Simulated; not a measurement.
# TiNbB4: the cost of one run

Method: DFT PBE, scalar-relativistic, plane waves, PAW.

## Step 1: The system as given

Symmetry: I4/mmm, No. 139, tetragonal system. The conventional cell has a = 5.202 Å, b = 5.202 Å, c = 4.985 Å, α = 90.00°, β = 90.00°, γ = 90.00°. Ti (site symmetry 4/mmm) is surrounded by 4 B at 1.61 Å. Nb (site symmetry 4/mmm) has 2 Ti at 2.49 Å and 8 B at 2.78 Å as nearest neighbours. B (site symmetry m2m) has 1 Ti at 1.61 Å as nearest neighbours.

Structure file:

```
CELL_PARAMETERS angstrom
-2.60117 2.60117 2.49248
2.60117 -2.60117 2.49248
2.60117 2.60117 -2.49248
ATOMIC_POSITIONS crystal
Ti 0.00000 0.00000 0.00000
Nb 0.50000 0.50000 0.00000
B 0.00000 0.31035 0.31035
B 0.00000 0.68965 0.68965
B 0.68965 0.00000 0.68965
B 0.31035 0.00000 0.31035
```

A structure generator made this guess: random cell by space group and Wyckoff sites (I4/mmm, No. 139). Its size is a rough estimate.

## Step 2: The guess as it stands, on a coarse mesh

Contents of input.yaml:

```yaml
crystal:
  lattice:
    - [-2.60117151, 2.60117151, 2.49248201]
    - [2.60117151, -2.60117151, 2.49248201]
    - [2.60117151, 2.60117151, -2.49248201]
  atoms:
    - { symbol: Ti, position: [0.0, 0.0, 0.0] }
    - { symbol: Nb, position: [0.5, 0.5, 0.0] }
    - { symbol: B, position: [0.0, 0.31034745, 0.31034745] }
    - { symbol: B, position: [0.0, 0.68965255, 0.68965255] }
    - { symbol: B, position: [0.68965255, 0.0, 0.68965255] }
    - { symbol: B, position: [0.31034745, 0.0, 0.31034745] }
basis:
  ecutwfc: 420
kpoints:
  mp_grid: { grid: [6, 6, 6] }
hamiltonian:
  xc: pbe
scf:
  occupations: { method: gaussian, width: 0.1 }
  lower_state_search: "off"
output:
  forces: true
  stress: true
  eigenvalues: true
```

Launch:

```
> dft run input.yaml --threads 1 --pin off --max-ram 2560MiB --backend cpu --events-out ev --progress --plain --runs-dir out
```

**Question.** How long does this run take on 1 thread of Arm Neoverse V2, shared host, and how much memory does it need?

About 3.1 s, with a peak of 0.35 GiB.
